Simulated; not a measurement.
# CH3AlSSe, SMILES [AlH2][C](=S)[SeH]: energies of removing a hydrogen

Program: the DFT code, driven from Python.

The script, `bde_ch3alsse.py`:
```python
"""Cost of removing each kind of hydrogen from CH3AlSSe, fragments frozen."""

import dft as az


def single_point(molecule, charge=0, unpaired=0):
    calc = (
        molecule.calculation()
        .basis(gaussian="def2-SVP")
        .functional("cam_b3lyp")
    )
    if charge:
        calc = calc.charge(charge)
    if unpaired:
        calc = calc.spin("collinear", total=unpaired)
    report = calc.run(threads=1, pin="off").report
    if report["published_state_doubts"]:
        print("  doubts:", report["published_state_doubts"])
    return report["free_energy_ev"]

def without(molecule, index):
    rest = az.Crystal.molecule()
    for i, site in enumerate(molecule.cartesian_sites):
        if i != index:
            rest = rest.atom(site.symbol, site.position_ang)
    return rest

ch3alsse = (
    az.Crystal.molecule()
    .atom("Al", (-0.5871, 1.0669, 0.3405))
    .atom("C", (0.1919, -0.6724, 0.3708))
    .atom("S", (-0.4166, -1.7104, 1.1523))
    .atom("Se", (1.8564, -0.9998, -0.6543))
    .atom("H", (0.0141, 2.2632, -0.5766))
    .atom("H", (-1.957, 1.4127, 1.1778))
    .atom("H", (0.9595, -1.4283, -1.8561))
)

whole = single_point(ch3alsse, 0)
hydrogen = single_point(az.Crystal.molecule().atom("H", (0, 0, 0)), 0, 1)
print(f"E(molecule) = {whole:.5f} eV, E(H) = {hydrogen:.5f} eV")
for index in [5, 6]:
    radical = single_point(without(ch3alsse, index), 0, 1)
    print(f"H{index}: homolysis {(radical + hydrogen - whole):.3f} eV")
    anion = single_point(without(ch3alsse, index), -1)
    print(f"H{index}: loss of a proton {(anion - whole):.3f} eV")
```

```console
$ python bde_ch3alsse.py
E(molecule) = -83853.65608 eV, E(H) = -13.54842 eV
H5: homolysis 3.770 eV
H5: loss of a proton 16.732 eV
H6: homolysis 3.072 eV
H6: loss of a proton 14.470 eV
```

Caveats:
- Total energies depend on the basis set; only differences at equal settings carry meaning.
- The geometry is a force-field or estimated start, not a minimum of this method, and the basis set is short of its limit. All parts are taken at fixed geometry, without zero-point energy.
- The spin-orbit lowering of heavy atoms is left out.
- Anions want diffuse functions, which this basis lacks.
- Timing: 30 s on 1 thread of INTEL(R) XEON(R) PLATINUM 8581C CPU @ 2.30GHz (Emerald Rapids), on a shared host, peak memory 0.41 GiB.
